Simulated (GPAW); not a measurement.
# SiSe (P-6m2) in GPAW: notebook

Runs on SiSe. Level: LDA. Tasks: relaxation of cell and atoms.

Program: GPAW 26.7.0. These are calculated values, not measurements. Logs are shortened: lines on timing, memory, paths and dates and some standing lists are left out, and cuts for length are marked. The log counts tension as positive stress, the text compression.

### 1 Starting point

Symmetry: P-6m2, No. 187, hexagonal system. Conventional cell: a = 3.595 Å, b = 3.595 Å, c = 3.599 Å, α = 90.00°, β = 90.00°, γ = 120.00°. Si (site symmetry -6m2) is surrounded by 6 Se at 2.75 Å. Se (site symmetry -6m2) is surrounded by 6 Si at 2.75 Å.

The cell was built by a generator and needn't be a form met in nature.

### 2 Relaxation of cell and atoms, LDA

File run.py:

```python
from ase import Atoms
from ase.filters import FrechetCellFilter
from ase.io import write
from ase.optimize import BFGS
from gpaw import GPAW, PW

atoms = Atoms(['Si', 'Se'],
              cell=[[3.5951980377, 0.0, 0.0],
                    [-1.7975990189, 3.1135328323, 0.0],
                    [0.0, 0.0, 3.59873]],
              scaled_positions=[[0.66667, 0.33333, 0.5],
                                [0.0000033333, -0.0000033333, 0.0]],
              pbc=True)

calc = GPAW(mode=PW(600),
            xc='LDA',
            kpts={'size': (7, 7, 6), 'gamma': True},
            occupations={'name': 'fermi-dirac', 'width': 0.05},
            nbands=13,
            convergence={'density': 1e-05, 'forces': 0.0001},
            maxiter=150,
            txt='gpaw.txt')
atoms.calc = calc
opt = BFGS(FrechetCellFilter(atoms), trajectory='relax.traj', logfile='-')
done = opt.run(fmax=0.02, steps=60)
calc.write('gs.gpw')
write('result.traj', atoms)
print('Converged:', done)
print('Cell:', atoms.cell.cellpar().round(4))
print('Volume:', round(atoms.get_volume(), 4))
print(atoms.get_scaled_positions().round(5))
```

Potentials or basis: the program's PAW data sets (release 1.2.1) made for this functional, pw.

Command:

```bash
$ OMP_NUM_THREADS=1 python run.py
```

gpaw.txt:

```text
__  _  _
 | _ |_)|_||  |
 |__||  | ||/\| - 26.7.0

Input parameters:
  mode=PW(ecut=600.0),
  convergence={'density': 1e-05, 'forces': 0.0001},
  kpts=MonkhorstPack(size=(7, 7, 6), gamma=True),
  maxiter=150,
  nbands=13,
  occupations=Occupations(name='fermi-dirac', width=0.05),
  xc=XC(name='LDA')

Diagonalizing LCAO Hamiltonian
Converting LCAO to pw mode

            Si

       Se

Atoms  # Å, Bohr magnetons
|   | symbol |        x |         y |        z |    initial magnetic moments |
|---|--------|----------|-----------|----------|-----------------------------|
| 0 |     Si | 1.797617 |  1.037834 | 1.799365 | ( 0.0000,  0.0000,  0.0000) |
| 1 |     Se | 0.000018 | -0.000010 | 0.000000 | ( 0.0000,  0.0000,  0.0000) |

Unit cell  # Å
| periodic |         x |        y |        z |  lengths |     angles |
|----------|-----------|----------|----------|----------|------------|
|      yes |  3.595198 | 0.000000 | 0.000000 | 3.595198 |  90.000000 |
|      yes | -1.797599 | 3.113533 | 0.000000 | 3.595198 |  90.000000 |
|      yes |  0.000000 | 0.000000 | 3.598730 | 3.598730 | 120.000000 |

Number of symmetries: 4
Symmetry operations  # r_c * U_cc + t_c -> r_c
|   | kind |            matrix            |
|---|------|------------------------------|
| 0 |  E   |  1, 0, 0,  0, 1, 0,  0, 0, 1 |
| 1 |  σ   |  1, 0, 0,  0, 1, 0,  0, 0,-1 |
| 2 |  σ   |  0,-1, 0, -1, 0, 0,  0, 0, 1 |
| 3 |  C2  |  0,-1, 0, -1, 0, 0,  0, 0,-1 |
[... 182 lines left out ...]
No gap
No difference between direct/indirect transitions

Stress tensor  # eV/Ang^3
|        x |        y |        z |
|----------|----------|----------|
| 0.026202 | 0.000000 | 0.000000 |
| 0.000000 | 0.026202 | 0.000000 |
| 0.000000 | 0.000000 | 0.030571 |

Forces  # eV/Ang
|        x |       y |       z |
|----------|---------|---------|
| -0.00000 | 0.00000 | 0.00000 |  # Si   0
| -0.00000 | 0.00000 | 0.00000 |  # Se   1

Interpolating wave functions to new cell

            Si

       Se

Atoms  # Å, Bohr magnetons
|   | symbol |        x |         y |        z |    initial magnetic moments |
|---|--------|----------|-----------|----------|-----------------------------|
| 0 |     Si | 1.790853 |  1.033929 | 1.791468 | ( 0.0000,  0.0000,  0.0000) |
| 1 |     Se | 0.000018 | -0.000010 | 0.000000 | ( 0.0000,  0.0000,  0.0000) |

Unit cell  # Å
| periodic |         x |         y |        z |  lengths |     angles |
|----------|-----------|-----------|----------|----------|------------|
|      yes |  3.581671 | -0.000000 | 0.000000 | 3.581671 |  90.000000 |
|      yes | -1.790836 |  3.101818 | 0.000000 | 3.581671 |  90.000000 |
|      yes |  0.000000 |  0.000000 | 3.582937 | 3.582937 | 120.000000 |

Number of symmetries: 4
Symmetry operations  # r_c * U_cc + t_c -> r_c
|   | kind |            matrix            |
|---|------|------------------------------|
| 0 |  E   |  1, 0, 0,  0, 1, 0,  0, 0, 1 |
| 1 |  σ   |  1, 0, 0,  0, 1, 0,  0, 0,-1 |
| 2 |  σ   |  0,-1, 0, -1, 0, 0,  0, 0, 1 |
| 3 |  C2  |  0,-1, 0, -1, 0, 0,  0, 0,-1 |
[... 181 lines left out ...]
No gap
No difference between direct/indirect transitions

Stress tensor  # eV/Ang^3
|        x |        y |        z |
|----------|----------|----------|
| 0.022908 | 0.000000 | 0.000000 |
| 0.000000 | 0.022908 | 0.000000 |
| 0.000000 | 0.000000 | 0.023625 |

Forces  # eV/Ang
|        x |       y |       z |
|----------|---------|---------|
| -0.00000 | 0.00000 | 0.00000 |  # Si   0
| -0.00000 | 0.00000 | 0.00000 |  # Se   1

Interpolating wave functions to new cell

            Si

       Se

Atoms  # Å, Bohr magnetons
|   | symbol |        x |         y |         z |    initial magnetic moments |
|---|--------|----------|-----------|-----------|-----------------------------|
| 0 |     Si | 1.757637 |  1.014752 |  1.757141 | ( 0.0000,  0.0000,  0.0000) |
| 1 |     Se | 0.000018 | -0.000010 | -0.000000 | ( 0.0000,  0.0000,  0.0000) |

Unit cell  # Å
| periodic |         x |         y |         z |  lengths |     angles |
|----------|-----------|-----------|-----------|----------|------------|
|      yes |  3.515239 | -0.000000 |  0.000000 | 3.515239 |  90.000000 |
|      yes | -1.757619 |  3.044286 | -0.000000 | 3.515239 |  90.000000 |
|      yes | -0.000000 |  0.000000 |  3.514282 | 3.514282 | 120.000002 |

Number of symmetries: 4
Symmetry operations  # r_c * U_cc + t_c -> r_c
|   | kind |            matrix            |
|---|------|------------------------------|
| 0 |  E   |  1, 0, 0,  0, 1, 0,  0, 0, 1 |
| 1 |  σ   |  1, 0, 0,  0, 1, 0,  0, 0,-1 |
| 2 |  σ   |  0,-1, 0, -1, 0, 0,  0, 0, 1 |
| 3 |  C2  |  0,-1, 0, -1, 0, 0,  0, 0,-1 |
[... 182 lines left out ...]
No gap
No difference between direct/indirect transitions

Stress tensor  # eV/Ang^3
|         x |         y |         z |
|-----------|-----------|-----------|
|  0.004030 | -0.000000 |  0.000000 |
| -0.000000 |  0.004030 |  0.000000 |
|  0.000000 |  0.000000 | -0.013049 |

Forces  # eV/Ang
|        x |        y |       z |
|----------|----------|---------|
| -0.00000 |  0.00000 | 0.00000 |  # Si   0
|  0.00000 | -0.00000 | 0.00000 |  # Se   1

Interpolating wave functions to new cell

            Si

       Se

Atoms  # Å, Bohr magnetons
|   | symbol |        x |         y |         z |    initial magnetic moments |
|---|--------|----------|-----------|-----------|-----------------------------|
| 0 |     Si | 1.758098 |  1.015018 |  1.761347 | ( 0.0000,  0.0000,  0.0000) |
| 1 |     Se | 0.000018 | -0.000010 | -0.000000 | ( 0.0000,  0.0000,  0.0000) |

Unit cell  # Å
| periodic |         x |         y |        z |  lengths |     angles |
|----------|-----------|-----------|----------|----------|------------|
|      yes |  3.516160 | -0.000000 | 0.000000 | 3.516160 |  90.000000 |
|      yes | -1.758080 |  3.045084 | 0.000000 | 3.516160 |  90.000000 |
|      yes | -0.000000 |  0.000000 | 3.522694 | 3.522694 | 120.000002 |

Number of symmetries: 4
Symmetry operations  # r_c * U_cc + t_c -> r_c
|   | kind |            matrix            |
|---|------|------------------------------|
| 0 |  E   |  1, 0, 0,  0, 1, 0,  0, 0, 1 |
| 1 |  σ   |  1, 0, 0,  0, 1, 0,  0, 0,-1 |
| 2 |  σ   |  0,-1, 0, -1, 0, 0,  0, 0, 1 |
| 3 |  C2  |  0,-1, 0, -1, 0, 0,  0, 0,-1 |
[... 180 lines left out ...]
No gap
No difference between direct/indirect transitions

Stress tensor  # eV/Ang^3
|         x |         y |         z |
|-----------|-----------|-----------|
|  0.004887 | -0.000000 |  0.000000 |
| -0.000000 |  0.004887 |  0.000000 |
|  0.000000 |  0.000000 | -0.009175 |

Forces  # eV/Ang
|       x |        y |       z |
|---------|----------|---------|
| 0.00000 | -0.00000 | 0.00000 |  # Si   0
| 0.00000 | -0.00000 | 0.00000 |  # Se   1

Interpolating wave functions to new cell

            Si

       Se

Atoms  # Å, Bohr magnetons
|   | symbol |        x |         y |        z |    initial magnetic moments |
|---|--------|----------|-----------|----------|-----------------------------|
| 0 |     Si | 1.753634 |  1.012441 | 1.772306 | ( 0.0000,  0.0000,  0.0000) |
| 1 |     Se | 0.000018 | -0.000010 | 0.000000 | ( 0.0000,  0.0000,  0.0000) |

Unit cell  # Å
| periodic |         x |         y |         z |  lengths |     angles |
|----------|-----------|-----------|-----------|----------|------------|
|      yes |  3.507233 | -0.000000 | -0.000000 | 3.507233 |  90.000000 |
|      yes | -1.753616 |  3.037353 |  0.000000 | 3.507233 |  90.000000 |
|      yes | -0.000000 | -0.000000 |  3.544612 | 3.544612 | 120.000002 |

Number of symmetries: 4
Symmetry operations  # r_c * U_cc + t_c -> r_c
|   | kind |            matrix            |
|---|------|------------------------------|
| 0 |  E   |  1, 0, 0,  0, 1, 0,  0, 0, 1 |
| 1 |  σ   |  1, 0, 0,  0, 1, 0,  0, 0,-1 |
| 2 |  σ   |  0,-1, 0, -1, 0, 0,  0, 0, 1 |
| 3 |  C2  |  0,-1, 0, -1, 0, 0,  0, 0,-1 |
[... 181 lines left out ...]
No gap
No difference between direct/indirect transitions

Stress tensor  # eV/Ang^3
|         x |         y |         z |
|-----------|-----------|-----------|
|  0.004329 | -0.000000 |  0.000000 |
| -0.000000 |  0.004329 |  0.000000 |
|  0.000000 |  0.000000 | -0.000829 |

Forces  # eV/Ang
|        x |        y |       z |
|----------|----------|---------|
|  0.00000 | -0.00000 | 0.00000 |  # Si   0
| -0.00000 |  0.00000 | 0.00000 |  # Se   1

Interpolating wave functions to new cell

            Si

       Se

Atoms  # Å, Bohr magnetons
|   | symbol |        x |         y |        z |    initial magnetic moments |
|---|--------|----------|-----------|----------|-----------------------------|
| 0 |     Si | 1.747290 |  1.008778 | 1.777233 | ( 0.0000,  0.0000,  0.0000) |
| 1 |     Se | 0.000017 | -0.000010 | 0.000000 | ( 0.0000,  0.0000,  0.0000) |

Unit cell  # Å
| periodic |         x |         y |         z |  lengths |     angles |
|----------|-----------|-----------|-----------|----------|------------|
|      yes |  3.494545 | -0.000000 | -0.000000 | 3.494545 |  90.000000 |
|      yes | -1.747273 |  3.026365 |  0.000000 | 3.494545 |  90.000000 |
|      yes | -0.000000 | -0.000000 |  3.554466 | 3.554466 | 120.000002 |

Number of symmetries: 4
Symmetry operations  # r_c * U_cc + t_c -> r_c
|   | kind |            matrix            |
|---|------|------------------------------|
| 0 |  E   |  1, 0, 0,  0, 1, 0,  0, 0, 1 |
| 1 |  σ   |  1, 0, 0,  0, 1, 0,  0, 0,-1 |
| 2 |  σ   |  0,-1, 0, -1, 0, 0,  0, 0, 1 |
| 3 |  C2  |  0,-1, 0, -1, 0, 0,  0, 0,-1 |
[... 181 lines left out ...]
No gap
No difference between direct/indirect transitions

Stress tensor  # eV/Ang^3
|         x |         y |        z |
|-----------|-----------|----------|
|  0.001818 | -0.000000 | 0.000000 |
| -0.000000 |  0.001818 | 0.000000 |
|  0.000000 |  0.000000 | 0.001784 |

Forces  # eV/Ang
|        x |        y |       z |
|----------|----------|---------|
| -0.00000 |  0.00000 | 0.00000 |  # Si   0
|  0.00000 | -0.00000 | 0.00000 |  # Se   1

Interpolating wave functions to new cell

            Si

       Se

Atoms  # Å, Bohr magnetons
|   | symbol |        x |         y |        z |    initial magnetic moments |
|---|--------|----------|-----------|----------|-----------------------------|
| 0 |     Si | 1.744321 |  1.007064 | 1.776972 | ( 0.0000,  0.0000,  0.0000) |
| 1 |     Se | 0.000017 | -0.000010 | 0.000000 | ( 0.0000,  0.0000,  0.0000) |

Unit cell  # Å
| periodic |         x |         y |         z |  lengths |     angles |
|----------|-----------|-----------|-----------|----------|------------|
|      yes |  3.488608 | -0.000000 | -0.000000 | 3.488608 |  90.000000 |
|      yes | -1.744304 |  3.021223 |  0.000000 | 3.488608 |  90.000000 |
|      yes | -0.000000 | -0.000000 |  3.553944 | 3.553944 | 120.000002 |

Number of symmetries: 4
Symmetry operations  # r_c * U_cc + t_c -> r_c
|   | kind |            matrix            |
|---|------|------------------------------|
| 0 |  E   |  1, 0, 0,  0, 1, 0,  0, 0, 1 |
| 1 |  σ   |  1, 0, 0,  0, 1, 0,  0, 0,-1 |
| 2 |  σ   |  0,-1, 0, -1, 0, 0,  0, 0, 1 |
| 3 |  C2  |  0,-1, 0, -1, 0, 0,  0, 0,-1 |
[... 180 lines left out ...]
No gap
No difference between direct/indirect transitions

Stress tensor  # eV/Ang^3
|         x |         y |        z |
|-----------|-----------|----------|
|  0.000222 | -0.000000 | 0.000000 |
| -0.000000 |  0.000222 | 0.000000 |
|  0.000000 |  0.000000 | 0.000747 |

Forces  # eV/Ang
|        x |       y |       z |
|----------|---------|---------|
| -0.00000 | 0.00000 | 0.00000 |  # Si   0
| -0.00000 | 0.00000 | 0.00000 |  # Se   1

# Writing to gs.gpw (mode='')
```

Run time: 79 s. Hardware: 1 thread of Arm Neoverse V2, shared host; peak memory 0.27 GiB.

Results:

```yaml
Free_energy: -9.8058 eV
Relaxed_volume: 18.73 Å³/atom
Relaxed_cell: a = 3.489 Å, b = 3.489 Å, c = 3.554 Å, α = 90.00°, β = 90.00°, γ = 120.00°
Space_group_after_relaxing_to_0.05_Å: P-6m2 (No. 187)
Energy_gained_by_relaxing: 20.3 meV/atom
Ionic_steps: 7
Pressure_after_relaxing: -0.1 GPa
Band_gap_on_the_k_mesh: none (metal or under the smearing width)
```

Step by step:
```tsv
step	energy change (eV)	largest force (eV/Å)	pressure (GPa)	volume (Å³)
1	0.0000	0.0000	-4.43	40.28
2	-0.0123	0.0000	-3.71	39.81
3	-0.0365	0.0000	0.27	37.61
4	-0.0375	0.0000	-0.03	37.72
5	-0.0397	0.0000	-0.42	37.76
6	-0.0405	0.0000	-0.29	37.59
7	-0.0406	0.0000	-0.06	37.46
```

Final structure:
```
Si Se
1.0
     3.48861    0.00000    0.00000
    -1.74430    3.02122    0.00000
     0.00000    0.00000    3.55394
Si Se
1 1
Direct
  0.66667 0.33333 0.50000
  0.00000 0.00000 0.00000
```

Caveat: the real-space grid changes only in steps as the cell moves.

(Continued in part 2 of 3.)
